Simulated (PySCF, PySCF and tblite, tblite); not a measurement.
# C4H3F3OS: telling isomers apart by computed NMR, part 3 of 4

PySCF and tblite. Atoms count from 0. Earlier steps stand in the parts before.

## 12. Averages, isomer C: properties at PBE0/pcSseg-1

Job settings and geometry (Å):

```
{"job": {"study": "conf", "smiles": "O=[S@]1C=CC(F)(F)[C@@H]1F", "search": {"seed": 7934, "n_embed": 200, "ff_keep": 26, "window": 2.5, "nmax": 4, "temps": [250, 298.15, 350], "t_ref": 298.15, "order": 0.001}, "level": {"nmr": {"xc": "PBE0", "basis": "pcSseg-1"}}, "kind": "conf"}, "charge": 0, "multiplicity": 1}
O      2.659411     0.050899    -0.464481
S      1.655629     0.006915     0.585085
C      0.527243     1.400748     0.250648
C     -0.718796     1.082763    -0.036897
C     -1.036720    -0.386321    -0.029469
F     -1.812967    -0.728405    -1.095329
F     -1.771567    -0.712002     1.066033
C      0.290990    -1.158003    -0.039739
F      0.240649    -2.257175     0.753349
H      0.928276     2.397535     0.294751
H     -1.521343     1.770258    -0.254295
H      0.560394    -1.467898    -1.055683
```

Standard output:

```text
conformer  sym    E(xTB)   E(DFT)   G(298.15 K)  weight  dipole/D
    1     C1      0.000    0.885    0.985   0.1594    2.589
    2     C1      0.221    0.000    0.000   0.8406    2.805

mean shielding (ppm) by class
class atoms           250 K   298.15 K      350 K
  0 O  0            240.919    240.586    240.283
  1 S  1             91.052     90.699     90.377
  2 C  2             31.132     31.147      31.16
  3 C  3             45.764     45.668      45.58
  4 C  4             58.816     58.616     58.434
  5 F  5            266.207     266.19    266.174
  6 F  6            289.876    290.424    290.923
  7 C  7             60.348     60.915     61.433
  8 F  8            394.215    393.938    393.685
  9 H  9             24.632     24.623     24.615
 10 H  10            24.918     24.913     24.909
 11 H  11            25.952     25.964     25.975
```

The search (ETKDG, MMFF94s, GFN2-xTB) embedded 200 structures, kept 2 distinct ones after the force field and 2 after xTB; 2 were carried on (window 2.5 kcal/mol at the search's own energies). Energies: PBE0/pcSseg-1 with D3(BJ).

Conformer by conformer (298 K):

```tsv
no.	group	mirror pair	ΔE xTB	ΔE DFT	ΔG	weight (%)	μ (D)	A, B, C (GHz)
1	C1	no	0.00	0.89	0.98	15.9	2.59	2.21, 1.23, 1.08
2	C1	no	0.22	0.00	0.00	84.1	2.81	2.31, 1.20, 0.98
```

Energies in kcal/mol. ΔG holds xTB vibrations and rotation, symmetry numbers and mirror pairs.

Weights (%) by temperature:

```tsv
no.	250 K	298 K	350 K
2	87.6	84.1	80.8
1	12.4	15.9	19.2
```

How the weights hang on the way they are made:

```tsv
scheme	2	1	mean μ (D)
DFT free energy	84	16	2.77
DFT energy, symmetry counted	82	18	2.77
DFT energy alone	82	18	2.77
xTB energy, symmetry counted	41	59	2.68
xTB free energy	45	55	2.69
lowest conformer only	100	0	2.81
equal weights	50	50	2.70
```

Shifts against references run at the same level (¹⁹F CFCl3 170.9, ¹⁷O H2O 336.1, ³³S CS2 504, ¹H TMS 31.72, ¹³C TMS 186.9 ppm of shielding), by class of atoms, at 298 K:

```tsv
atoms	environment	no. 2	no. 1	average
C2	alkene CH	155.8	155.4	155.8
C3	alkene CH	140.8	143.5	141.3
C4	allylic fully substituted sp3 carbon bonded to 2 F	127.4	133.1	128.3
C7	sp3 CH bonded to F and S	128.6	112.5	126.0
H9	hydrogen on an alkene CH	7.05	7.31	7.09
H10	hydrogen on an alkene CH	6.78	6.92	6.80
H11	hydrogen on an sp3 CH bonded to F and S	5.81	5.47	5.75
O0	S=O oxygen	94.0	103.4	95.5
S1	sulfoxide sulfur	411	421	413
F5	fluorine of a CF2 group	-95.3	-94.8	-95.2
F6	fluorine of a CF2 group	-117.0	-132.5	-119.5
F8	fluorine on an sp3 carbon	-224.2	-216.4	-223.0
```

Effective distances for nuclear Overhauser effects, ⟨r⁻⁶⟩^(−1/6) over all pairs of two classes (Å): H9···H10 2.59; H10···H11 3.98.

## 13. GFN2-xTB relaxation, isomer D, conformer 1

Job settings and geometry (Å):

```
{"job": {"xc": "GFN2-xTB", "basis": "xTB", "kind": "relax"}, "charge": 0, "multiplicity": 1}
O      1.962200    -1.226400    -0.527900
C      1.134000    -0.992700     0.349700
C      0.111700     0.041400     0.203600
C     -1.265400    -0.470800    -0.083700
F     -2.192600     0.500100    -0.197000
F     -1.677700    -1.301100     0.919300
F     -1.281800    -1.193300    -1.226900
C      0.512100     1.383400    -0.384500
S      0.264000     1.387800     1.313300
H      1.129100    -1.565900     1.310500
H     -0.219800     1.930900    -0.979100
H      1.525400     1.505900    -0.723200
```

Standard output:

```text
step      E/eV     max force
  0    -858.45222    3.333
  1    -858.58468    3.880
  2    -858.67086    0.986
  3    -858.68237    0.314
  4    -858.68819    0.254
  5    -858.69189    0.238
  6    -858.69429    0.128
  7    -858.69547    0.104
  8    -858.69634    0.115
  9    -858.69741    0.155
 10    -858.69927    0.192
 11    -858.70264    0.239
 12    -858.70819    0.349
 13    -858.71545    0.487
 14    -858.72661    0.435
 15    -858.73658    0.231
 16    -858.74209    0.766
 17    -858.75449    0.268
 18    -858.77244    0.349
 19    -858.78263    0.175
 20    -858.78419    0.448
 21    -858.78740    0.222
 22    -858.78947    0.171
 23    -858.79429    0.244
 24    -858.79542    0.117
 25    -858.79735    0.137
 26    -858.79873    0.101
 27    -858.79970    0.106
 28    -858.80041    0.118
 29    -858.80100    0.072
 30    -858.80169    0.059
 31    -858.80225    0.074
 32    -858.80248    0.058
 33    -858.80280    0.049
 34    -858.80305    0.053
 35    -858.80331    0.044
 36    -858.80354    0.047
 37    -858.80377    0.053
 38    -858.80398    0.049
 39    -858.80415    0.036
 40    -858.80415    0.036
 41    -858.80421    0.037
 42    -858.80432    0.019
 43    -858.80434    0.019
 44    -858.80438    0.013
 45    -858.80441    0.015
 46    -858.80443    0.011
 47    -858.80444    0.015
 48    -858.80447    0.017
 49    -858.80450    0.018
 50    -858.80453    0.020
 51    -858.80456    0.014
 52    -858.80458    0.013
 53    -858.80459    0.009
 54    -858.80460    0.008
 55    -858.80461    0.010
 56    -858.80463    0.014
 57    -858.80464    0.012
 58    -858.80465    0.009
 59    -858.80466    0.010
 60    -858.80468    0.011
 61    -858.80470    0.014
 62    -858.80473    0.019
 63    -858.80477    0.019
 64    -858.80482    0.018
 65    -858.80486    0.018
 66    -858.80490    0.017
 67    -858.80493    0.011
 68    -858.80494    0.010
 69    -858.80496    0.009
 70    -858.80497    0.011
 71    -858.80497    0.008
 72    -858.80498    0.006
 73    -858.80498    0.006
 74    -858.80499    0.006
 75    -858.80500    0.010
 76    -858.80501    0.009
 77    -858.80502    0.007
 78    -858.80502    0.005
 79    -858.80502    0.005
 80    -858.80503    0.003
```

Gain 0.353 eV; displacement 0.34 Å root mean square.

GFN2-xTB relaxation, isomer D, conformer 2:

Job settings and geometry (Å):

```
{"job": {"xc": "GFN2-xTB", "basis": "xTB", "kind": "relax"}, "charge": 0, "multiplicity": 1}
O      2.380800    -0.575900    -0.450300
C      1.395700    -0.624700     0.283700
C      0.062200    -0.201100    -0.137400
C     -0.048900     1.239100    -0.569400
F      0.456900     2.031100     0.418300
F     -1.340000     1.621800    -0.750800
F      0.626200     1.493300    -1.707200
C     -1.136700    -0.816100     0.558800
S     -0.850600    -1.395600    -1.039100
H      1.489700    -0.991800     1.335900
H     -2.048100    -0.234400     0.683300
H     -0.986100    -1.546300     1.348200
```

Standard output:

```text
step      E/eV     max force
  0    -858.40878    3.413
  1    -858.52768    4.028
  2    -858.62650    0.644
  3    -858.63707    0.221
  4    -858.64422    0.194
  5    -858.64676    0.174
  6    -858.64896    0.104
  7    -858.65009    0.107
  8    -858.65148    0.138
  9    -858.65301    0.149
 10    -858.65516    0.157
 11    -858.65828    0.199
 12    -858.66353    0.252
 13    -858.67167    0.353
 14    -858.68218    0.431
 15    -858.69761    0.331
 16    -858.70620    0.822
 17    -858.71997    0.478
 18    -858.73102    0.362
 19    -858.74682    0.870
 20    -858.75194    0.242
 21    -858.75876    0.209
 22    -858.76914    0.925
 23    -858.77559    0.156
 24    -858.77862    0.140
 25    -858.78200    0.346
 26    -858.78441    0.191
 27    -858.78849    0.101
 28    -858.79034    0.096
 29    -858.79179    0.077
 30    -858.79244    0.056
 31    -858.79290    0.072
 32    -858.79311    0.037
 33    -858.79311    0.037
 34    -858.79320    0.035
 35    -858.79347    0.068
 36    -858.79355    0.059
 37    -858.79364    0.047
 38    -858.79402    0.030
 39    -858.79411    0.029
 40    -858.79430    0.026
 41    -858.79437    0.020
 42    -858.79442    0.021
 43    -858.79446    0.017
 44    -858.79449    0.012
 45    -858.79450    0.012
 46    -858.79452    0.011
 47    -858.79454    0.013
 48    -858.79456    0.015
 49    -858.79460    0.017
 50    -858.79464    0.019
 51    -858.79469    0.021
 52    -858.79476    0.023
 53    -858.79483    0.020
 54    -858.79489    0.015
 55    -858.79493    0.012
 56    -858.79496    0.010
 57    -858.79497    0.008
 58    -858.79498    0.008
 59    -858.79499    0.007
 60    -858.79499    0.007
 61    -858.79500    0.007
 62    -858.79501    0.006
 63    -858.79501    0.009
 64    -858.79502    0.009
 65    -858.79503    0.006
 66    -858.79503    0.006
 67    -858.79504    0.005
 68    -858.79504    0.007
 69    -858.79504    0.006
 70    -858.79505    0.004
```

The energy fell by 0.386 eV, and the atoms moved 0.38 Å (root mean square).

## 14. Shieldings, isomer D, conformer 1: PBE0/pcSseg-1

Job settings and geometry (Å):

```
{"job": {"xc": "PBE0", "basis": "pcSseg-1", "kind": "nmr", "pop": false}, "charge": 0, "multiplicity": 1}
O      2.330898    -0.836288     0.054165
C      1.175175    -1.005094     0.304926
C      0.130908     0.061654     0.164506
C     -1.283533    -0.455748     0.009862
F     -2.188840     0.516310    -0.105866
F     -1.656462    -1.227648     1.037741
F     -1.390779    -1.216664    -1.094434
C      0.502405     1.357025    -0.477680
S      0.344058     1.459986     1.306167
H      0.777357    -1.961343     0.686830
H     -0.252903     1.877002    -1.052027
H      1.512916     1.430122    -0.860216
```

Standard output:

```text
coarse grid: 12176 points
cycle   1  E = -926.0853008669  dE =  1.740e+00  |g| = 1.152e+00  |ddm| = 3.383e+00
cycle   2  E = -925.3768760419  dE =  7.084e-01  |g| = 2.289e+00  |ddm| = 3.234e+00
cycle   3  E = -926.3126075216  dE = -9.357e-01  |g| = 2.720e-01  |ddm| = 2.655e+00
cycle   4  E = -926.3244250271  dE = -1.182e-02  |g| = 1.135e-01  |ddm| = 2.638e-01
cycle   5  E = -926.3264980536  dE = -2.073e-03  |g| = 1.881e-02  |ddm| = 8.185e-02
cycle   6  E = -926.3265634330  dE = -6.538e-05  |g| = 7.575e-03  |ddm| = 2.435e-02
cycle   7  E = -926.3265750238  dE = -1.159e-05  |g| = 1.857e-03  |ddm| = 8.839e-03
cycle   8  E = -926.3265757103  dE = -6.865e-07  |g| = 7.326e-04  |ddm| = 2.814e-03
final grid: 118720 points
cycle   9  E = -926.4116134781  dE = -3.416e-05  |g| = 1.219e-02  |ddm| = 2.872e-02
cycle  10  E = -926.4115318129  dE =  8.167e-05  |g| = 2.392e-02  |ddm| = 2.884e-02
cycle  11  E = -926.4116413883  dE = -1.096e-04  |g| = 1.826e-03  |ddm| = 2.057e-02
cycle  12  E = -926.4116419971  dE = -6.088e-07  |g| = 3.940e-04  |ddm| = 1.710e-03
cycle  13  E = -926.4116420277  dE = -3.053e-08  |g| = 1.437e-04  |ddm| = 5.741e-04
cycle  14  E = -926.4116420323  dE = -4.665e-09  |g| = 4.388e-05  |ddm| = 1.826e-04
cycle  15  E = -926.4116420327  dE = -3.604e-10  |g| = 8.659e-06  |ddm| = 4.247e-05
converged SCF energy = -926.4116420327

GIAO shielding tensors (ppm)
atom      isotropic    diamagn.    paramagn.     s11        s22        s33       span
  0 O     -345.539     396.991    -742.531   -983.209   -449.149    395.740   1378.949
  1 C      -10.706     243.393    -254.099   -104.948    -25.557     98.387    203.335
  2 C      141.580     261.497    -119.917    106.273    138.369    180.097     73.824
  3 C       52.508     238.693    -186.185     48.385     53.007     56.133      7.748
  4 F      263.760     472.286    -208.526    183.758    258.332    349.191    165.433
  5 F      252.240     472.649    -220.408    165.425    256.317    334.979    169.554
  6 F      245.130     474.142    -229.012    156.068    245.543    333.778    177.711
  7 C      157.273     250.154     -92.881    125.054    172.476    174.290     49.237
  8 S      517.214    1054.973    -537.760   -113.495    694.563    970.573   1084.068
  9 H       21.324      27.155      -5.831     18.378     19.621     25.972      7.594
 10 H       28.826      29.599      -0.773     23.029     26.305     37.145     14.116
 11 H       28.271      29.703      -1.432     22.325     24.045     38.443     16.118
```

Wall time 28 s (1 thread of Intel Xeon Platinum 8375C at 2.90GHz, shared host); peak memory 1 GiB.

In short: HOMO -7.50 eV, LUMO -2.10 eV; dipole 1.09 D.

## 15. Shieldings, isomer D, conformer 2: PBE0/pcSseg-1

Job settings and geometry (Å):

```
{"job": {"xc": "PBE0", "basis": "pcSseg-1", "kind": "nmr", "pop": false}, "charge": 0, "multiplicity": 1}
O      2.413316    -0.018699     0.112811
C      1.418592    -0.659075     0.266913
C      0.040583    -0.204228    -0.094441
C     -0.053646     1.215670    -0.629903
F      0.373416     2.098950     0.282965
F     -1.315642     1.559377    -0.923611
F      0.666173     1.399467    -1.734603
C     -1.125366    -0.745638     0.669030
S     -0.934579    -1.464697    -0.960132
H      1.418271    -1.685937     0.676285
H     -1.980998    -0.096073     0.802032
H     -0.918921    -1.399803     1.506627
```

Standard output:

```text
coarse grid: 12176 points
cycle   1  E = -926.0899150357  dE =  1.745e+00  |g| = 1.139e+00  |ddm| = 3.393e+00
cycle   2  E = -925.4531739678  dE =  6.367e-01  |g| = 2.200e+00  |ddm| = 3.262e+00
cycle   3  E = -926.3114646886  dE = -8.583e-01  |g| = 2.764e-01  |ddm| = 2.660e+00
cycle   4  E = -926.3242584262  dE = -1.279e-02  |g| = 1.047e-01  |ddm| = 2.837e-01
cycle   5  E = -926.3260234159  dE = -1.765e-03  |g| = 2.107e-02  |ddm| = 9.417e-02
cycle   6  E = -926.3261066461  dE = -8.323e-05  |g| = 7.044e-03  |ddm| = 2.556e-02
cycle   7  E = -926.3261164839  dE = -9.838e-06  |g| = 2.180e-03  |ddm| = 9.270e-03
final grid: 118720 points
cycle   8  E = -926.4122384362  dE = -2.382e-05  |g| = 1.504e-02  |ddm| = 3.191e-02
cycle   9  E = -926.4121107237  dE =  1.277e-04  |g| = 2.924e-02  |ddm| = 4.007e-02
cycle  10  E = -926.4122843076  dE = -1.736e-04  |g| = 2.241e-03  |ddm| = 2.786e-02
cycle  11  E = -926.4122852939  dE = -9.863e-07  |g| = 4.947e-04  |ddm| = 2.555e-03
cycle  12  E = -926.4122853451  dE = -5.123e-08  |g| = 1.594e-04  |ddm| = 7.097e-04
cycle  13  E = -926.4122853502  dE = -5.066e-09  |g| = 4.001e-05  |ddm| = 1.561e-04
cycle  14  E = -926.4122853505  dE = -2.979e-10  |g| = 1.125e-05  |ddm| = 4.478e-05
converged SCF energy = -926.4122853505

GIAO shielding tensors (ppm)
atom      isotropic    diamagn.    paramagn.     s11        s22        s33       span
  0 O     -341.999     397.478    -739.477   -925.249   -462.317    361.569   1286.818
  1 C       -6.335     241.545    -247.881   -105.765     13.406     73.353    179.117
  2 C      137.374     262.497    -125.123     87.510    134.846    189.765    102.255
  3 C       54.125     237.462    -183.337     50.860     54.541     56.974      6.114
  4 F      250.351     473.661    -223.310    165.082    252.172    333.800    168.717
  5 F      261.490     472.848    -211.359    179.320    249.760    355.389    176.069
  6 F      251.805     471.698    -219.894    170.455    254.410    330.549    160.094
  7 C      158.797     250.764     -91.967    128.028    174.139    174.223     46.195
  8 S      637.011    1055.146    -418.136    128.046    764.765   1018.221    890.175
  9 H       23.102      27.490      -4.388     19.939     20.449     28.917      8.978
 10 H       28.656      29.466      -0.810     22.966     26.059     36.943     13.978
 11 H       29.166      29.741      -0.575     22.780     25.243     39.474     16.695
```

Wall time 23 s (1 thread of Intel Xeon Platinum 8375C at 2.90GHz, shared host); peak memory 1 GiB.

In short: HOMO -7.78 eV, LUMO -1.85 eV; dipole 3.87 D.

## 16. The ensemble, isomer D: properties at PBE0/pcSseg-1

Job settings and geometry (Å):

```
{"job": {"study": "conf", "smiles": "O=C[C@]1(C(F)(F)F)CS1", "search": {"seed": 7934, "n_embed": 200, "ff_keep": 26, "window": 2.5, "nmax": 4, "temps": [250, 298.15, 350], "t_ref": 298.15, "order": 0.001}, "level": {"nmr": {"xc": "PBE0", "basis": "pcSseg-1"}}, "kind": "conf"}, "charge": 0, "multiplicity": 1}
O      2.413316    -0.018699     0.112811
C      1.418592    -0.659075     0.266913
C      0.040583    -0.204228    -0.094441
C     -0.053646     1.215670    -0.629903
F      0.373416     2.098950     0.282965
F     -1.315642     1.559377    -0.923611
F      0.666173     1.399467    -1.734603
C     -1.125366    -0.745638     0.669030
S     -0.934579    -1.464697    -0.960132
H      1.418271    -1.685937     0.676285
H     -1.980998    -0.096073     0.802032
H     -0.918921    -1.399803     1.506627
```

Standard output:

```text
conformer  sym    E(xTB)   E(DFT)   G(298.15 K)  weight  dipole/D
    1     C1      0.000    0.408    0.187   0.4218    1.086
    2     C1      0.230    0.000    0.000   0.5782    3.874

mean shielding (ppm) by class
class atoms           250 K   298.15 K      350 K
  0 O  0           -343.383   -343.492   -343.579
  1 C  1             -8.045     -8.179     -8.286
  2 C  2            139.019    139.148     139.25
  3 C  3             53.493     53.443     53.404
  4 F  4,5,6        254.221    254.195    254.174
  5 C  7            158.201    158.154    158.117
  6 S  8            590.157     586.48    583.554
  7 H  9             22.406     22.352     22.308
  8 H  10            28.722     28.728     28.732
  9 H  11            28.816     28.788     28.766
```

The search (ETKDG, MMFF94s, GFN2-xTB) embedded 200 structures, kept 2 distinct ones after the force field and 2 after xTB; 2 were carried on (window 2.5 kcal/mol at the search's own energies). Energies: PBE0/pcSseg-1 with D3(BJ).

The conformers at 298 K:

```tsv
no.	group	mirror pair	ΔE xTB	ΔE DFT	ΔG	weight (%)	μ (D)	O0–C1–C2–S8 (°)	A, B, C (GHz)
1	C1	no	0.00	0.41	0.19	42.2	1.09	-66	1.90, 1.28, 1.00
2	C1	no	0.23	0.00	0.00	57.8	3.87	135	1.78, 1.43, 1.05
```

Energies in kcal/mol. ΔG holds xTB vibrations and rotation, symmetry numbers and mirror pairs.

Weights (%) by temperature:

```tsv
no.	250 K	298 K	350 K
2	60.9	57.8	55.4
1	39.1	42.2	44.6
```

How the weights hang on the way they are made:

```tsv
scheme	2	1	mean μ (D)
DFT free energy	58	42	2.70
DFT energy, symmetry counted	67	33	2.94
DFT energy alone	67	33	2.94
xTB energy, symmetry counted	40	60	2.21
xTB free energy	32	68	1.97
lowest conformer only	100	0	3.87
equal weights	50	50	2.48
```

Shifts against references run at the same level (¹⁹F CFCl3 170.9, ¹⁷O H2O 336.1, ³³S CS2 504, ¹H TMS 31.72, ¹³C TMS 186.9 ppm of shielding), by class of atoms, at 298 K:

```tsv
atoms	environment	no. 2	no. 1	average
C1	aldehyde carbonyl carbon	193.3	197.6	195.1
C3	CF3 carbon	132.8	134.4	133.5
C2	thiirane ring carbon	49.6	45.3	47.8
C7	thiirane ring carbon	28.1	29.7	28.8
H9	hydrogen on an aldehyde carbonyl carbon	8.61	10.39	9.36
H10	hydrogen on a thiirane ring carbon	3.06	2.89	2.99
H11	hydrogen on a thiirane ring carbon	2.55	3.45	2.93
O0	aldehyde oxygen	678.1	681.6	679.6
F4, F5, F6	fluorine of a CF3 group	-83.6	-82.8	-83.2
S8	sulfide sulfur	-133	-13	-83
```

Effective distances for nuclear Overhauser effects, ⟨r⁻⁶⟩^(−1/6) over all pairs of two classes (Å): H10···H11 1.83; H9···H11 2.71; H9···H10 3.93.

## 17. GFN2-xTB relaxation, isomer E, conformer 1

Job settings and geometry (Å):

```
{"job": {"xc": "GFN2-xTB", "basis": "xTB", "kind": "relax"}, "charge": 0, "multiplicity": 1}
F     -1.233600    -0.752800     1.401700
C     -1.551300    -0.337400     0.138100
F     -2.208100    -1.346800    -0.464000
F     -2.387800     0.721300     0.238000
C     -0.308500     0.032100    -0.620700
O      0.719900    -1.014000    -0.643800
C      1.651300    -0.244900     0.176100
C      0.692800     0.891200     0.081000
S      0.783900     2.467600     0.453800
H     -0.524400     0.366300    -1.645400
H      1.760100    -0.680700     1.174600
H      2.606800    -0.102500    -0.315400
```

Standard output:

```text
step      E/eV     max force
  0    -858.36668    2.141
  1    -858.48539    0.761
  2    -858.51116    0.529
  3    -858.52397    0.214
  4    -858.52731    0.113
  5    -858.52883    0.106
  6    -858.53146    0.125
  7    -858.53312    0.115
  8    -858.53413    0.068
  9    -858.53475    0.072
 10    -858.53545    0.088
 11    -858.53614    0.076
 12    -858.53672    0.058
 13    -858.53719    0.062
 14    -858.53764    0.057
 15    -858.53808    0.059
 16    -858.53844    0.053
 17    -858.53871    0.056
 18    -858.53896    0.049
 19    -858.53923    0.054
 20    -858.53947    0.059
 21    -858.53966    0.042
 22    -858.53980    0.028
 23    -858.53980    0.028
 24    -858.53986    0.026
 25    -858.54001    0.028
 26    -858.54007    0.028
 27    -858.54017    0.023
 28    -858.54025    0.027
 29    -858.54034    0.024
 30    -858.54040    0.018
 31    -858.54045    0.018
 32    -858.54050    0.023
 33    -858.54055    0.023
 34    -858.54059    0.016
 35    -858.54062    0.015
 36    -858.54066    0.021
 37    -858.54070    0.027
 38    -858.54074    0.019
 39    -858.54078    0.013
 40    -858.54080    0.013
 41    -858.54083    0.020
 42    -858.54087    0.022
 43    -858.54092    0.020
 44    -858.54097    0.016
 45    -858.54101    0.016
 46    -858.54104    0.015
 47    -858.54106    0.009
 48    -858.54107    0.008
 49    -858.54108    0.012
 50    -858.54109    0.013
 51    -858.54110    0.008
 52    -858.54110    0.006
 53    -858.54111    0.006
 54    -858.54111    0.009
 55    -858.54111    0.007
 56    -858.54112    0.007
 57    -858.54112    0.006
 58    -858.54113    0.010
 59    -858.54113    0.011
 60    -858.54114    0.007
 61    -858.54114    0.005
 62    -858.54114    0.005
 63    -858.54114    0.007
 64    -858.54115    0.006
 65    -858.54115    0.003
```

The energy fell by 0.174 eV, and the atoms moved 0.07 Å (root mean square).

(Part 3 of 4 ends here.)
